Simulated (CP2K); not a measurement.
**A workflow on C3H7ClZn (SMILES C[CH](C)[Zn][Cl])**

We compute a geometry optimisation (singlet C3H7ClZn, GFN1-xTB), then energy and gradient (doublet C3H7ClZn−, GFN1-xTB), then a geometry optimisation (doublet C3H7ClZn−, GFN1-xTB), then energy and gradient (singlet C3H7ClZn, GFN1-xTB) of C3H7ClZn. 

The results are computed with CP2K 2026.2.

9 further runs of the same task are left out: 1 that didn't finish, 8 set aside as unsound or not needed.

## Step 1: The system as given

C3H7ClZn: 12 atoms, total charge 0, spin state singlet. SMILES: `C[CH](C)[Zn][Cl]`. Geometry: a rough force-field guess. The run starts from this shape.

Bond lengths: C1–C2 1.502 Å, C2–C3 1.502 Å, C2–Zn4 2.062 Å, Zn4–Cl5 0.918 Å, C1–H6 1.182 Å, C1–H7 1.102 Å, C1–H8 1.055 Å, C2–H9 1.159 Å, C3–H10 1.137 Å, C3–H11 1.077 Å, C3–H12 1.136 Å. Some angles: C1–C2–C3 108.9°, C1–C2–Zn4 112.5°, C3–C2–Zn4 106.5°, C2–Zn4–Cl5 172.2°, C1–C2–H9 110.1°, C3–C2–H9 110.8°, Zn4–C2–H9 108.1°, C2–C1–H6 106.3°, C2–C1–H7 110.0°, C2–C1–H8 112.1°.

## Step 2: A structure relaxation at GFN1-xTB (run 1)

molecule.inp reads:

```
&GLOBAL
   PROJECT_NAME molecule
   RUN_TYPE GEO_OPT
   PRINT_LEVEL LOW
&END

&MOTION
   &GEO_OPT
      OPTIMIZER BFGS
      MAX_ITER 100
      MAX_FORCE 4.5E-04
      RMS_FORCE 3.0E-04
   &END
   &PRINT
      &TRAJECTORY
         &EACH
            GEO_OPT 1
         &END
      &END
      &FORCES ON
         &EACH
            GEO_OPT 1
         &END
      &END
      &RESTART OFF
      &END
      &RESTART_HISTORY OFF
      &END
   &END
&END

&FORCE_EVAL
   METHOD QS
   &DFT
      CHARGE 0
      MULTIPLICITY 1
      &QS
         METHOD XTB
         EPS_DEFAULT 1.0E-10
         &XTB
            GFN_TYPE TBLITE
            &TBLITE
               METHOD GFN1
            &END
            CHECK_ATOMIC_CHARGES F
         &END
      &END
      &POISSON
         PERIODIC NONE
         POISSON_SOLVER ANALYTIC
      &END
      &SCF
         SCF_GUESS ATOMIC
         EPS_SCF 1.0E-06
         MAX_SCF 150
         ADDED_MOS 8
         &DIAGONALIZATION
            ALGORITHM STANDARD
         &END
         &MIXING
            METHOD DIRECT_P_MIXING
            ALPHA 0.4
         &END
         &SMEAR ON
            METHOD FERMI_DIRAC
            ELECTRONIC_TEMPERATURE [K] 300
         &END
      &END
      &PRINT
         &MOMENTS
            PERIODIC F
            REFERENCE COM
            MAX_MOMENT 1
         &END
         &MULLIKEN OFF
         &END
         &HIRSHFELD OFF
         &END
      &END
   &END
   &SUBSYS
      &CELL
         ABC [angstrom] 12.2 11.7 11.2
         PERIODIC NONE
      &END
      &COORD
         C     -1.193000    -0.482700     0.430800
         C      0.066300     0.328600     0.317800
         C      1.204000    -0.586000    -0.035000
         Zn    -0.037400     1.739700    -1.182500
         Cl    -0.194600     2.317200    -1.878600
         H     -2.064400     0.285800     0.649800
         H     -1.439100    -0.935200    -0.543000
         H     -1.144300    -1.181800     1.219300
         H      0.275800     0.878700     1.316400
         H      2.168200     0.015400    -0.076700
         H      1.046100    -1.089500    -0.973800
         H      1.389400    -1.345300     0.789300
      &END
      &TOPOLOGY
         &CENTER_COORDINATES
         &END
      &END
   &END
&END
```

Command:

```console
$ OMP_NUM_THREADS=1 cp2k.psmp molecule.inp > molecule.out
```

Standard output:

```text
CP2K| version string:                                       CP2K version 2026.2
 CP2K| Input file name                                              molecule.inp

 GLOBAL| Basis set file name                                           BASIS_SET
 GLOBAL| Potential file name                                           POTENTIAL
 GLOBAL| Coordinate file name                                      __STD_INPUT__
 GLOBAL| Method name                                                        CP2K
 GLOBAL| Project name                                                   molecule
 GLOBAL| Run type                                                        GEO_OPT
 GLOBAL| FFT library                                                       FFTW3
 GLOBAL| Diagonalization library                                       ScaLAPACK
 GLOBAL| Global print level                                                  LOW
 GLOBAL| Total number of message passing processes                             1
 GLOBAL| Number of threads for this process                                    1
 GLOBAL| CPU model name                                                  UNKNOWN

 GENERATE|  Preliminary Number of Bonds generated:                             0
 GENERATE|  Achieved consistency in connectivity generation.

                  #####   #####        #     #   #     #       #
                 #     # #     #      #    ##### #     #   # #####  ####
                 #     # #           #       #   ###   #       #   #    #
                 #     #  #####     #        #   #  #  #   #   #   ######
                 #   # #       #   #         #   #   # #   #   #   #
                 #    #  #     #  #          #   #  #  # # #   #    #   #
                  #### #  #####  #           #   ###   ##  #   #     ###

                                   GFN1-xTB
                                 Version 0.0

 TOTAL NUMBERS AND MAXIMUM NUMBERS

  Total number of            - Atomic kinds:                                   4
                             - Atoms:                                         12
                             - Shell sets:                                    25
                             - Shells:                                        25
                             - Primitive Cartesian functions:                141
                             - Cartesian basis functions:                     40
                             - Spherical basis functions:                     39

  Maximum angular momentum of the orbital basis functions:                     2

 SCF PARAMETERS         Density guess:                                    ATOMIC
                        --------------------------------------------------------
                        max_scf:                                             150
                        max_scf_history:                                       0
                        max_diis:                                              4
                        --------------------------------------------------------
                        eps_scf:                                        1.00E-06
                        eps_scf_history:                                0.00E+00
                        eps_diis:                                       1.00E-01
                        eps_eigval:                                     1.00E-05
                        --------------------------------------------------------
                        level_shift [a.u.]:                             0.000000
                        added MOs                                        25    0
                        --------------------------------------------------------
                        Mixing method:                           DIRECT_P_MIXING
                        --------------------------------------------------------
                        Smear method:                                FERMI_DIRAC
                        Electronic temperature [K]:                        300.0
                        Electronic temperature [a.u.]:                  9.50E-04
                        Accuracy threshold:                             1.00E-10
                        --------------------------------------------------------
                        No outer SCF

 BFGS| Use rational function optimization for step estimation:                NO
 BFGS| Use model Hessian for initial guess:                                  YES
 BFGS| Restart Hessian:                                                       NO
 BFGS| Trust radius:                                                       0.472

 *******************************************************************************
 ***                     STARTING GEOMETRY OPTIMIZATION                      ***
 ***                                   BFGS                                  ***
 *******************************************************************************

 Extrapolation method: initial_guess

 Number of electrons:                                                         28
 Number of occupied orbitals:                                                 14
 Number of molecular orbitals:                                                39

 Number of orbital functions:                                                 39
 Number of independent orbital functions:                                     39

 SCF WAVEFUNCTION OPTIMIZATION

[... 30 lines left out ...]
 TB_DIPOLE| Moment [Debye]         -0.03733367       2.06114302      -1.90545501
[... 76 lines left out ...]
 OPT| Convergence limit for maximum step size                       0.0030000000
[... 57 lines left out ...]
 TB_DIPOLE| Ref. Point [Bohr]      11.35950328      12.69960309       9.31806800
[... 73 lines left out ...]
  Electronic entropic energy:                                  -0.00000000000000
[... 74 lines left out ...]
  Core Hamiltonian energy:                                    -15.31049370090514
[... 41 lines left out ...]
 OPT| Maximum gradient is converged                                           NO
[... 70 lines left out ...]
 OPT| Convergence limit for maximum step size                       0.0030000000
[... 57 lines left out ...]
 TB_DIPOLE| Ref. Point [Bohr]      11.24463622      12.69516656       9.17193450
[... 71 lines left out ...]
  Electronic entropic energy:                                  -0.00000000000000
[... 72 lines left out ...]
  Core Hamiltonian energy:                                    -15.34058571112593
[... 41 lines left out ...]
 OPT| Maximum gradient is converged                                           NO
[... 69 lines left out ...]
 OPT| Convergence limit for maximum step size                       0.0030000000
[... 56 lines left out ...]
 TB_DIPOLE| Ref. Point [Bohr]      11.28837219      12.92206437       9.15492153
[... 69 lines left out ...]
  Electronic entropic energy:                                  -0.00000000000000
[... 71 lines left out ...]
  Core Hamiltonian energy:                                    -15.34069038056896
[... 41 lines left out ...]
 OPT| Maximum gradient is converged                                           NO
[... 67 lines left out ...]
 OPT| Convergence limit for maximum step size                       0.0030000000
[... 56 lines left out ...]
 TB_DIPOLE| Ref. Point [Bohr]      11.37646566      12.96975008       9.17010930
[... 69 lines left out ...]
  Electronic entropic energy:                                  -0.00000000000000
[... 70 lines left out ...]
  Core Hamiltonian energy:                                    -15.34108382427063
[... 41 lines left out ...]
 OPT| Maximum gradient is converged                                           NO
[... 77 lines left out ...]
  Fermi energy:                                                -0.28466431440919
[... 69 lines left out ...]
  Repulsive potential energy:                                   0.14536950574367
[... 43 lines left out ...]
 OPT| Convergence limit for RMS gradient                            0.0003000000
[... 64 lines left out ...]
 OPT| Maximum step size is converged                                          NO
[... 55 lines left out ...]
 TB_DIPOLE| Moment [a.u.]          -0.01684951      -1.22747245       0.80162705
[... 68 lines left out ...]
  Fermi energy:                                                -0.28449639859026
[... 69 lines left out ...]
  Repulsive potential energy:                                   0.14548536009536
[... 43 lines left out ...]
 OPT| Convergence limit for RMS gradient                            0.0003000000
[... 64 lines left out ...]
 OPT| Maximum step size is converged                                          NO
[... 55 lines left out ...]
 TB_DIPOLE| Moment [a.u.]           0.00480172      -1.23149545       0.79226965
[... 68 lines left out ...]
  Fermi energy:                                                -0.28413322009141
[... 70 lines left out ...]
  Repulsive potential energy:                                   0.14563972754141
[... 43 lines left out ...]
 OPT| Convergence limit for RMS gradient                            0.0003000000
[... 65 lines left out ...]
 OPT| Maximum step size is converged                                          NO
[... 57 lines left out ...]
 TB_DIPOLE| Moment [a.u.]          -0.10322611      -1.20809664       0.89717166
[... 70 lines left out ...]
  Fermi energy:                                                -0.28409978296484
[... 69 lines left out ...]
  Repulsive potential energy:                                   0.14530263205429
[... 43 lines left out ...]
 OPT| Convergence limit for RMS gradient                            0.0003000000
[... 64 lines left out ...]
 OPT| Maximum step size is converged                                          NO
[... 55 lines left out ...]
 TB_DIPOLE| Moment [a.u.]          -0.04610180      -1.20173957       0.84193442
[... 67 lines left out ...]
  Fermi energy:                                                -0.28407285579849

  Total energy:                                               -15.18981042902310
  Total energy (extrapolated to T->0):                        -15.18981042902310

 TB_DIPOLE| Dipole type                                             non-periodic
 TB_DIPOLE| Ref. Point [Bohr]      11.62884424      13.18081544       9.53591822
 TB_DIPOLE| Moment [a.u.]          -0.04730308      -1.20080603       0.84279514
 TB_DIPOLE| Moment [Debye]         -0.12023243      -3.05214421       2.14217136
 TB_DIPOLE| Derivative [a.u.]       0.00000000       0.00000000       0.00000000

 ENERGY| Total FORCE_EVAL ( QS ) energy [hartree]            -15.189810429023096

 OPT| **************************************************************************
 OPT| Step number                                                             60
 OPT| Optimization method                                                   BFGS
 OPT| Total energy [hartree]                                      -15.1898104290
 OPT| Effective energy change [hartree]                            -0.0000000705
 OPT| Predicted energy change [hartree]                            -0.0000000542
 OPT| Scaling factor                                                0.0666160887
 OPT| Step size                                                     0.0028012339
 OPT| Trust radius                                                  0.4724315332
 OPT| Decrease in energy                                                     YES
 OPT| Used time [s]                                                        0.023
 OPT|
 OPT| Maximum step size                                             0.0028012339
 OPT| Convergence limit for maximum step size                       0.0030000000
 OPT| Maximum step size is converged                                         YES
 OPT|
 OPT| RMS step size                                                 0.0010620167
 OPT| Convergence limit for RMS step size                           0.0015000000
 OPT| RMS step size is converged                                             YES
 OPT|
 OPT| Maximum gradient                                              0.0000464574
 OPT| Convergence limit for maximum gradient                        0.0004500000
 OPT| Maximum gradient is converged                                          YES
 OPT|
 OPT| RMS gradient                                                  0.0000206329
 OPT| Convergence limit for RMS gradient                            0.0003000000
 OPT| RMS gradient is converged                                              YES
 OPT| **************************************************************************
 OPT| Estimated peak process memory after this step [MiB]                    144

 *******************************************************************************
 ***                    GEOMETRY OPTIMIZATION COMPLETED                      ***
 *******************************************************************************

 write_final_structure: Optimization converged, writing XYZ file gladly:
  molecule-FINAL-1_60.xyz

 write_final_structure: Optimization converged, writing CIF file gladly:
  molecule-FINAL-1_60.cif

 write_final_structure: Done!

                    Reevaluating energy at the minimum

 Extrapolation method: ASPC

 Number of electrons:                                                         28
 Number of occupied orbitals:                                                 14
 Number of molecular orbitals:                                                39

 Number of orbital functions:                                                 39
 Number of independent orbital functions:                                     39

 SCF WAVEFUNCTION OPTIMIZATION

  Step     Update method      Time    Convergence         Total energy    Change
  ------------------------------------------------------------------------------
     1 TBLite/Diag 0.40E+00    0.0     0.00000027       -15.1898104290 -1.52E+01

  *** SCF run converged in     1 steps ***

  Core Hamiltonian energy:                                    -15.34126966611641
  Repulsive potential energy:                                   0.14544936358547
  Electrostatic energy:                                         0.01015871068851
  Self-consistent dispersion energy:                            0.00000000000000
  Non-self consistent dispersion energy:                       -0.00414883718066
  Correction for halogen bonding:                               0.00000000000000
  Electronic entropic energy:                                  -0.00000000000000
  Fermi energy:                                                -0.28407281643008

  Total energy:                                               -15.18981042902310
  Total energy (extrapolated to T->0):                        -15.18981042902310

 TB_DIPOLE| Dipole type                                             non-periodic
 TB_DIPOLE| Ref. Point [Bohr]      11.62884424      13.18081544       9.53591822
 TB_DIPOLE| Moment [a.u.]          -0.04730255      -1.20080605       0.84279465
 TB_DIPOLE| Moment [Debye]         -0.12023107      -3.05214426       2.14217012
 TB_DIPOLE| Derivative [a.u.]       0.00000000       0.00000000       0.00000000

 ENERGY| Total FORCE_EVAL ( QS ) energy [hartree]            -15.189810429023096

 MEMORY| Estimated peak process memory [MiB]                                 144

 -------------------------------------------------------------------------------
 -                                                                             -
 -                                T I M I N G                                  -
 -                                                                             -
 -------------------------------------------------------------------------------
 SUBROUTINE                       CALLS  ASD         SELF TIME        TOTAL TIME
                                MAXIMUM       AVERAGE  MAXIMUM  AVERAGE  MAXIMUM
 CP2K                                 1  1.0    0.003    0.003    1.606    1.606
 cp_geo_opt                           1  2.0    0.000    0.000    1.598    1.598
 geoopt_bfgs                          1  3.0    0.012    0.012    1.598    1.598
 cp_eval_at                          62  4.0    0.009    0.009    1.536    1.536
 qs_forces                           61  5.0    0.005    0.005    1.517    1.517
 qs_energies                         62  6.0    0.003    0.003    1.214    1.214
 scf_env_do_scf                      62  7.0    0.002    0.002    0.786    0.786
 scf_env_do_scf_inner_loop          411  8.0    0.045    0.045    0.781    0.781
 qs_scf_new_mos                     411  9.0    0.004    0.004    0.619    0.619
 dbcsr_multiply_generic             829 12.0    0.024    0.024    0.394    0.394
 cp_dbcsr_plus_fm_fm_t              534 10.8    0.006    0.006    0.394    0.394
 calculate_dm_sparse                473 10.0    0.003    0.003    0.351    0.351
 init_scf_run                        62  7.0    0.001    0.001    0.288    0.288
 scf_env_initial_rho_setup           62  8.0    0.001    0.001    0.275    0.275
 wfi_extrapolate                     62  9.0    0.003    0.003    0.273    0.273
 -------------------------------------------------------------------------------

 -------------------------------------------------------------------------------
```

It took 1.9 s on 1 thread of Arm Neoverse V1, shared host.

Step by step:

```tsv
step	energy from the first frame kept (eV)	largest force (eV/Å)
1	0.0000	170.4817
4	-24.9788	3.5240
7	-26.2912	1.0727
10	-26.4144	0.2536
13	-26.4326	0.0822
16	-26.4338	0.0575
19	-26.4345	0.0518
22	-26.4350	0.0379
25	-26.4353	0.0260
28	-26.4354	0.0273
31	-26.4356	0.0173
34	-26.4363	0.0520
37	-26.4369	0.0169
40	-26.4370	0.0276
43	-26.4374	0.0269
46	-26.4376	0.0112
49	-26.4376	0.0129
52	-26.4379	0.0201
55	-26.4369	0.1083
58	-26.4385	0.0088
61	-26.4385	0.0030
```

After the run. Bond lengths: C1–C2 1.530 Å, C2–C3 1.530 Å, C2–Zn4 2.037 Å, Zn4–Cl5 2.154 Å, C1–H6 1.092 Å, C1–H7 1.092 Å, C1–H8 1.094 Å, C2–H9 1.099 Å, C3–H10 1.092 Å, C3–H11 1.092 Å, C3–H12 1.094 Å. Some angles: C1–C2–C3 110.6°, C1–C2–Zn4 112.2°, C3–C2–Zn4 112.3°, C2–Zn4–Cl5 179.6°, C1–C2–H9 107.6°, C3–C2–H9 107.6°, Zn4–C2–H9 106.1°, C2–C1–H6 111.0°, C2–C1–H7 111.5°, C2–C1–H8 109.8°.

[end of part 1 of 4]
